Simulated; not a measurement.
**CmPd3 (AuCu3 type): how the settings move a single-point run**

Question: which choices in the input matter for CmPd3 (AuCu3 type)?

Computed with an electronic-structure code (reference: DFT LDA, scalar-relativistic, plane waves, PAW, unless a step's input says otherwise).

1 further run of the same task is left out (set aside as unsound or not needed).

## 1. The system as given

It takes space group Pm-3m (No. 221, cubic). The conventional cell has a = 4.147 Å, b = 4.147 Å, c = 4.147 Å, α = 90.00°, β = 90.00°, γ = 90.00°. Cm (site symmetry m-3m) is surrounded by 12 Pd at 2.93 Å. Pd (site symmetry 4/mmm) has 4 Cm at 2.93 Å and 8 Pd at 2.93 Å as nearest neighbours.

As a file:

```
CELL_PARAMETERS angstrom
4.14700 0.00000 0.00000
0.00000 4.14700 0.00000
0.00000 0.00000 4.14700
ATOMIC_POSITIONS crystal
Cm 0.00000 0.00000 0.00000
Pd 0.00000 0.50000 0.50000
Pd 0.50000 0.50000 0.00000
Pd 0.50000 0.00000 0.50000
```

## 2. Baseline

input.yaml

```yaml
crystal:
  lattice:
    - [4.1469983617, 0.0, 0.0]
    - [0.0, 4.1469983617, 0.0]
    - [0.0, 0.0, 4.1469983617]
  atoms:
    - { symbol: Cm, position: [0.0, 0.0, 0.0], spin: 7.0 }
    - { symbol: Pd, position: [0.0, 0.5, 0.5] }
    - { symbol: Pd, position: [0.5, 0.5, 0.0] }
    - { symbol: Pd, position: [0.5, 0.0, 0.5] }
basis:
  ecutwfc: 420
  ecutrho_ratio: 4
kpoints:
  mp_grid: { grid: [8, 8, 8] }
hamiltonian:
  xc: lda
scf:
  occupations: { method: gaussian, width: 0.05 }
output:
  forces: true
  stress: true
  eigenvalues: true
  populations: true
magnetization:
  spin_polarized: true
```

Launch:

```
> dft run input.yaml --threads 4 --pin off --max-ram 9216MiB --backend cpu --events-out ev --progress --plain --runs-dir out
```

Excerpt of the output:

```text
[...]
Basis set: ecut = 420 eV, 1365 PW (Γ)
[...]
Magnetic group: BNS 221.92 (UNI 1594), of the structure as read, at distance tolerance 4.1e-5 Å
k-points: 35 of 512
[...]
SCF iter   1: F=—  HF=-36337.283120 eV  |F-HF|=—  |Δ(HF+E_count)|=         —  Δρ=1.79e-1 (↑1.71e-1 ↓1.79e-1)  dr2=1.45e2  dr2_m=7.06e-2  M=6.975 μB ∫|m|=7.032 μB  β_m=0.30  ethr=3.10e-3  ⟨swp⟩=6.0  Hψ=11111  notcnv=0
[...]
preconditioner: auto → Kerker (q_TF=auto, 2.733 Å⁻¹)  [metal: Δε(μ)=0.011 eV  Ē_g=8.470 eV  σ=0.050 eV  W_gap=0.12  n_scr=26 (ndim 8)  ℏωp=29.8 eV  f_vac=0.000  D(μ)=2.84/eV (n_scr^D=26)]
[...]
SCF iter   2: F=—  HF=-36320.294359 eV  |F-HF|=—  |Δ(HF+E_count)|=    1.70e1  Δρ=5.35e-2 (↑4.68e-2 ↓5.35e-2)  dr2=1.33e1  dr2_m=1.79e-2  M=6.981 μB ∫|m|=6.983 μB  β_m=0.36  ethr=3.10e-3  ⟨swp⟩=3.2  Hψ=7635  notcnv=0  defer=224
[...]
SCF iter  11: F=—  HF=-36318.413420 eV  |F-HF|=—  |Δ(HF+E_count)|=   3.78e-8  Δρ=5.30e-6 (↑2.01e-6 ↓5.30e-6)  dr2=5.27e-8  dr2_m=4.59e-9  M=6.980 μB ∫|m|=6.996 μB  β_m=0.99  ethr=4.89e-10  ⟨swp⟩=2.0  Hψ=4751  notcnv=0  defer=226
SCF iter  12: F=-36318.413420 eV  HF=-36318.413420 eV  |F-HF|=1.65e-9  |Δ(HF+E_count)|=   4.45e-8  Δρ=8.09e-7 (↑8.09e-7 ↓6.37e-7)  dr2=2.48e-9  dr2_m=9.14e-11  M=6.980 μB ∫|m|=6.996 μB  ethr=7.32e-11  ⟨swp⟩=8.2  Hψ=12852  notcnv=0
[...]
SCF converged after 12 iterations
Magnetization: 6.9800 μB (39.4900 up, 32.5100 down)
[...]
Free energy (F): -36318.413420 eV
[...]
E sigma→0 (E₀):  -36318.412783 eV
[...]
Fermi energy:    18.079952 eV
[...]
  P = ⅓ Tr σ = -10.2539 GPa (-102.539 kbar)
[...]
```

It took 5 s on 4 threads of Intel Xeon Platinum 8175M at 2.50GHz (Skylake/Cascade Lake), shared host; peak memory 0.63 GiB.

## 3. Changed: starting moments, spin_polarized left out

input.yaml, as its differences from that of step 2:

```diff
@@ -6,3 +6,3 @@
   atoms:
-    - { symbol: Cm, position: [0.0, 0.0, 0.0], spin: 7.0 }
+    - { symbol: Cm, position: [0.0, 0.0, 0.0] }
     - { symbol: Pd, position: [0.0, 0.5, 0.5] }
@@ -22,5 +22 @@
   stress: true
-  eigenvalues: true
-  populations: true
-magnetization:
-  spin_polarized: true
```

Launch:

```
> dft run input.yaml --threads 4 --pin off --max-ram 9216MiB --backend cpu --events-out ev --progress --plain --runs-dir out
```

Output (excerpt; [...] marks lines left out):

```text
Warning: RAYON_NUM_THREADS=4 ignored (pool sized by the plan → 4); use --threads N
band count auto-derived: 43 (N_el = 72.0; filled up to band 36; 41 by the electrons, moments and atoms)
[...]
Pseudopotentials: kind: paw
Pseudopotential: Cm, paw, valence charge 18, recommended cutoff 420 eV (normal), Cm.paw
Pseudopotential: Pd, paw, valence charge 18, recommended cutoff 420 eV (normal), Pd.paw
Functional definition: SPW92
[...]
Crystal: 4 atoms, lattice volume = 71.318 Å³
Basis set: ecut = 420 eV, 1365 PW (Γ)
Bands: 43, of which v1, the nominal top of the filled ones, is band 36 counted from 1 (35 counted from 0)
Symmetry: 48 space group operations
Space group: Pm-3m (ITA 221), of the structure as read, at distance tolerance 4.1e-5 Å
k-points: 35 of 512
[...]
SCF iter   1: F=—  HF=-36313.667818 eV  |F-HF|=—  |Δ(HF+E_count)|=         —  Δρ=1.56e-2  dr2=1.84e-1  ethr=1.77e-3  ⟨swp⟩=5.4  Hψ=5176  notcnv=0
[...]
SCF iter   8: F=-36313.630129 eV  HF=-36313.630130 eV  |F-HF|=6.20e-8  |Δ(HF+E_count)|=   1.02e-7  Δρ=1.09e-5  dr2=9.08e-8  ethr=1.39e-10  ⟨swp⟩=2.9  Hψ=5318  notcnv=0
[...]
SCF converged after 8 iterations
Free energy (F): -36313.630129 eV
[...]
E sigma→0 (E₀):  -36313.595076 eV
Entropy (-TS):   -0.070106 eV (-17.527 meV/atom)
Fermi energy:    18.444982 eV
[...]
--- Forces (eV/Å), atoms counted from 1 ---
  atom   1  Cm    -0.00000000     0.00000000    -0.00000000
  atom   2  Pd     0.00000000     0.00000000     0.00000000
  atom   3  Pd     0.00000000    -0.00000000    -0.00000000
  atom   4  Pd     0.00000000    -0.00000000    -0.00000000
[...]
--- Stress (GPa, compression-positive) ---
      -15.834029      -0.000000       0.000000
        0.000000     -15.834029       0.000000
        0.000000       0.000000     -15.834029
  P = ⅓ Tr σ = -15.8340 GPa (-158.340 kbar)
```

It took 1.3 s on 4 threads of Intel Xeon Platinum 8175M at 2.50GHz (Skylake/Cascade Lake), shared host; peak memory 0.48 GiB.

Changing the spin polarisation moves the energy by +1.20 eV/atom, and the pressure goes from -10.3 to -15.8 GPa and the absolute moment goes from 7.00 to 0.00 μB. The runs ended in different states; the reference is the lower. Cost: 8 SCF cycles against 12, 1.3 s against 5 s.

## 4. Variant: starting moments, eigensolver.kind davidson

input.yaml

```yaml
crystal:
  lattice:
    - [4.1469983617, 0.0, 0.0]
    - [0.0, 4.1469983617, 0.0]
    - [0.0, 0.0, 4.1469983617]
  atoms:
    - { symbol: Cm, position: [0.0, 0.0, 0.0], spin: 7.0 }
    - { symbol: Pd, position: [0.0, 0.5, 0.5], spin: 1.0 }
    - { symbol: Pd, position: [0.5, 0.5, 0.0], spin: 1.0 }
    - { symbol: Pd, position: [0.5, 0.0, 0.5], spin: 1.0 }
basis:
  ecutwfc: 420
  ecutrho_ratio: 4
kpoints:
  mp_grid: { grid: [8, 8, 8] }
hamiltonian:
  xc: lda
scf:
  occupations: { method: gaussian, width: 0.05 }
  eigensolver: { kind: davidson }
output:
  forces: true
  stress: true
magnetization:
  spin_polarized: true
```

Launch:

```
> dft run input.yaml --threads 4 --pin off --max-ram 9216MiB --backend cpu --events-out ev --progress --plain --runs-dir out
```

Output (excerpt; [...] marks lines left out):

```text
Warning: RAYON_NUM_THREADS=4 ignored (pool sized by the plan → 4); use --threads N
[...]
Pseudopotentials: kind: paw
Pseudopotential: Cm, paw, valence charge 18, recommended cutoff 420 eV (normal), Cm.paw
Pseudopotential: Pd, paw, valence charge 18, recommended cutoff 420 eV (normal), Pd.paw
Functional definition: SPW92
[...]
Crystal: 4 atoms, lattice volume = 71.318 Å³
Basis set: ecut = 420 eV, 1365 PW (Γ)
Bands: 50, of which v1, the nominal top of the filled ones, is band 36 counted from 1 (35 counted from 0)
Symmetry: 48 space group operations
Space group: Pm-3m (ITA 221), of the structure as read, at distance tolerance 4.1e-5 Å
Magnetic group: BNS 221.92 (UNI 1594), of the structure as read, at distance tolerance 4.1e-5 Å
k-points: 35 of 512
[...]
Starting moments: Σ|m| = 10 μB on 4 of 4 sites
[...]
SCF converged after 13 iterations
Magnetization: 6.9800 μB (39.4900 up, 32.5100 down)
Absolute magnetization: 6.9957 μB (∫|ρ↑−ρ↓|, with the PAW one-centre terms)
Spin contamination: 0.0370 ħ² per cell (⟨S²⟩ above its minimum at these occupations)
Per-site moments (μB) at R_I (Å): [(6.6023035013415985, 1.2096028985401237), (0.051091186170245696, 1.2096028985401237), (0.051091186170248944, 1.2096028985401237), (0.05109118617024694, 1.2096028985401237)]
Free energy (F): -36318.413420 eV
[...]
E sigma→0 (E₀):  -36318.412783 eV
Entropy (-TS):   -0.001274 eV (-0.318 meV/atom)
Fermi energy:    18.079953 eV
[...]
--- Forces (eV/Å), atoms counted from 1 ---
  atom   1  Cm    -0.00000000     0.00000000     0.00000000
  atom   2  Pd     0.00000000     0.00000000     0.00000000
  atom   3  Pd    -0.00000000    -0.00000000    -0.00000000
  atom   4  Pd    -0.00000000    -0.00000000    -0.00000000
[...]
--- Stress (GPa, compression-positive) ---
      -10.253854       0.000000       0.000000
        0.000000     -10.253854       0.000000
        0.000000       0.000000     -10.253854
  P = ⅓ Tr σ = -10.2539 GPa (-102.539 kbar)
```

Caution: an open 5f shell can settle in several states, and this one may not be the lowest; without spin-orbit coupling the 5f moments are spin alone, and levels and order of states can change in kind.

Run time: 5.3 s. Hardware: 4 threads of Intel Xeon Platinum 8175M at 2.50GHz (Skylake/Cascade Lake), shared host; peak memory 0.6 GiB.

The changed input (spin start and solver) leaves the energy the same to the digits printed. Cost: 13 SCF cycles against 12.

## 5. Changing settings: mixing.algorithm msr1, mixing.beta 0.9, mixing.ndim 8

input.yaml, as its differences from that of step 2:

```diff
@@ -19,2 +19,3 @@
   occupations: { method: gaussian, width: 0.05 }
+  mixing: { algorithm: msr1, beta: 0.9, ndim: 8 }
 output:
@@ -22,4 +23,6 @@
   stress: true
-  eigenvalues: true
-  populations: true
+  write_density: true
+  write_potential: true
+  elf: true
+  volumetric_format: npy
 magnetization:
```

Launch:

```
> dft run input.yaml --threads 4 --pin off --max-ram 9216MiB --backend cpu --events-out ev --progress --plain --runs-dir out
```

Output (excerpt; [...] marks lines left out):

```text
Warning: RAYON_NUM_THREADS=4 ignored (pool sized by the plan → 4); use --threads N
[...]
Pseudopotentials: kind: paw
Pseudopotential: Cm, paw, valence charge 18, recommended cutoff 420 eV (normal), Cm.paw
Pseudopotential: Pd, paw, valence charge 18, recommended cutoff 420 eV (normal), Pd.paw
Functional definition: SPW92
[...]
Crystal: 4 atoms, lattice volume = 71.318 Å³
Basis set: ecut = 420 eV, 1365 PW (Γ)
Bands: 48, of which v1, the nominal top of the filled ones, is band 36 counted from 1 (35 counted from 0)
Symmetry: 48 space group operations
Space group: Pm-3m (ITA 221), of the structure as read, at distance tolerance 4.1e-5 Å
Magnetic group: BNS 221.92 (UNI 1594), of the structure as read, at distance tolerance 4.1e-5 Å
k-points: 35 of 512
[...]
Starting moments: Σ|m| = 7 μB on 1 of 4 sites
[...]
Absolute magnetization: 6.9957 μB (∫|ρ↑−ρ↓|, with the PAW one-centre terms)
Spin contamination: 0.0370 ħ² per cell (⟨S²⟩ above its minimum at these occupations)
Per-site moments (μB) at R_I (Å): [(6.602304744045876, 1.2096028985401237), (0.05109098353847893, 1.2096028985401237), (0.051090983538480066, 1.2096028985401237), (0.05109098353847862, 1.2096028985401237)]
Free energy (F): -36318.413420 eV
[...]
E sigma→0 (E₀):  -36318.412783 eV
Entropy (-TS):   -0.001274 eV (-0.318 meV/atom)
Fermi energy:    18.079927 eV
[...]
--- Forces (eV/Å), atoms counted from 1 ---
  atom   1  Cm    -0.00000000     0.00000000     0.00000000
  atom   2  Pd     0.00000000     0.00000000     0.00000000
  atom   3  Pd    -0.00000000    -0.00000000     0.00000000
  atom   4  Pd    -0.00000000    -0.00000000     0.00000000
[...]
--- Stress (GPa, compression-positive) ---
      -10.253883       0.000000       0.000000
        0.000000     -10.253883       0.000000
       -0.000000       0.000000     -10.253883
  P = ⅓ Tr σ = -10.2539 GPa (-102.539 kbar)
--- Band table (eV; the first three rows and the last of 70) ---
[...]
```

Caution: an open 5f shell can settle in several states, and this one may not be the lowest; without spin-orbit coupling the 5f moments are spin alone, and levels and order of states can change in kind.

Wall time 4.9 s (4 threads of Intel Xeon Platinum 8175M at 2.50GHz (Skylake/Cascade Lake), shared host); peak memory 0.63 GiB.

Energy and cycle count are those of the reference, so the change (mixing) left the result and the number of cycles as they were.

## 6. Changed: mp_grid.grid [12, 12, 12], dr2_threshold 1.0e-06

input.yaml, as its differences from that of step 2:

```diff
@@ -14,3 +14,3 @@
 kpoints:
-  mp_grid: { grid: [8, 8, 8] }
+  mp_grid: { grid: [12, 12, 12] }
 hamiltonian:
@@ -19,2 +19,3 @@
   occupations: { method: gaussian, width: 0.05 }
+  convergence: { dr2_threshold: 1.0e-06 }
 output:
@@ -22,4 +23,6 @@
   stress: true
-  eigenvalues: true
-  populations: true
+  write_density: true
+  write_potential: true
+  elf: true
+  volumetric_format: npy
 magnetization:
```

Launch:

```
> dft run input.yaml --threads 4 --pin off --max-ram 9216MiB --backend cpu --events-out ev --progress --plain --runs-dir out
```

Output (excerpt; [...] marks lines left out):

```text
Warning: scf.convergence.dr2_threshold = 1e-6 eV is looser than this run's default, which is 1e-7 eV or tighter. The error in the forces grows as the threshold's square root, so leave the key out unless less accurate forces are enough
Warning: output.stress: scf.convergence.dr2_threshold = 1e-6 eV is looser than the 4e-10 eV advised for a printed stress (1e-10 eV for each atom of the cell: 4). What an SCF threshold leaves in a stress goes as its square root, and in the free energy as the threshold itself, and one [...]
Warning: RAYON_NUM_THREADS=4 ignored (pool sized by the plan → 4); use --threads N
[...]
Pseudopotentials: kind: paw
Pseudopotential: Cm, paw, valence charge 18, recommended cutoff 420 eV (normal), Cm.paw
Pseudopotential: Pd, paw, valence charge 18, recommended cutoff 420 eV (normal), Pd.paw
Functional definition: SPW92
[...]
Crystal: 4 atoms, lattice volume = 71.318 Å³
Basis set: ecut = 420 eV, 1365 PW (Γ)
Bands: 48, of which v1, the nominal top of the filled ones, is band 36 counted from 1 (35 counted from 0)
Symmetry: 48 space group operations
[...]
SCF converged after 11 iterations
Magnetization: 6.9200 μB (39.4600 up, 32.5400 down)
Absolute magnetization: 6.9446 μB (∫|ρ↑−ρ↓|, with the PAW one-centre terms)
Spin contamination: 0.0841 ħ² per cell (⟨S²⟩ above its minimum at these occupations)
Per-site moments (μB) at R_I (Å): [(6.593119147318432, 1.2096028985401237), (0.03659313319038277, 1.2096028985401237), (0.03659313319038234, 1.2096028985401237), (0.03659313319038132, 1.2096028985401237)]
Free energy (F): -36318.395888 eV
[...]
E sigma→0 (E₀):  -36318.394704 eV
Entropy (-TS):   -0.002367 eV (-0.592 meV/atom)
Fermi energy:    18.173839 eV
[...]
--- Forces (eV/Å), atoms counted from 1 ---
  atom   1  Cm    -0.00000000    -0.00000000     0.00000000
  atom   2  Pd     0.00000000     0.00000000     0.00000000
  atom   3  Pd     0.00000000    -0.00000000    -0.00000000
  atom   4  Pd     0.00000000    -0.00000000    -0.00000000
[...]
--- Stress (GPa, compression-positive) ---
      -10.221378       0.000000       0.000000
        0.000000     -10.221378       0.000000
        0.000000       0.000000     -10.221378
  P = ⅓ Tr σ = -10.2214 GPa (-102.214 kbar)
--- Band table (eV; the first three rows and the last of 168) ---
[...]
```

Caution: an open 5f shell can settle in several states, and this one may not be the lowest; without spin-orbit coupling the 5f moments are spin alone, and levels and order of states can change in kind.

Wall time 10 s (4 threads of Intel Xeon Platinum 8175M at 2.50GHz (Skylake/Cascade Lake), shared host); peak memory 0.8 GiB.

Changing the k-point mesh and convergence setting moves the energy by +4.4 meV/atom, and the absolute moment goes from 7.00 to 6.94 μB. The energy is not variational in the mesh, so the sign tells nothing. Of the settings changed, the mesh is the one that moves energies this far.

## 7. All runs together

```csv
run,ending,energy change,pressure (GPa),gap (eV),abs. moment (μB),force (eV/Å),cycles,time
reference,converged,0,-10.3,0.00,7.00,0.00,12,5 s
"1: starting moments, spin_polarized left out",converged,+1.20 eV/atom,-15.8,0.00,0.00,0.00,8,1.3 s
"2: starting moments, eigensolver.kind davidson",converged,0.0 meV/atom,-10.3,0.00,7.00,0.00,13,5.3 s
"3: mixing.algorithm msr1, mixing.beta 0.9, mixing.ndim 8",converged,0.0 meV/atom,-10.3,0.00,7.00,0.00,12,4.9 s
"4: mp_grid.grid [12, 12, 12], dr2_threshold 1.0e-06",converged,+4.4 meV/atom,-10.2,0.00,6.94,0.00,11,10 s
```

Times don't compare one to one where runs were asked for different outputs or read a saved state (see the inputs); cycles may leave out searches for a lower state.

Residual by cycle in the longest SCF loop of each run; runs are numbered as in the table. The quantity is the density residual dr2, in eV.

```csv
cycle,reference,run 1,run 2,run 3,run 4
1,145,0.184,145,145,145
2,13.3,0.0214,14.3,73.5,13.2
3,0.917,0.00806,0.859,1.94,0.928
4,0.0585,7.4e-4,0.0484,0.0896,0.0547
5,0.0234,7.7e-5,0.0142,0.0162,0.0233
6,0.0085,1.2e-5,0.0102,0.0024,0.00894
8,1.1e-4,9.1e-8,2.3e-4,3.0e-5,1.4e-4
9,1.6e-5,-,1.7e-5,1.8e-6,2.2e-5
10,3.5e-7,-,2.4e-6,2.7e-7,2.6e-7
11,5.3e-8,-,4.7e-7,5.4e-8,3.5e-7
12,2.5e-9,-,6.0e-8,6.1e-9,-
13,-,-,1.4e-8,-,-
```

Of the converged runs whose energies compare with the reference's, «starting moments, spin_polarized left out» moves the energy most (+1.20 eV/atom).
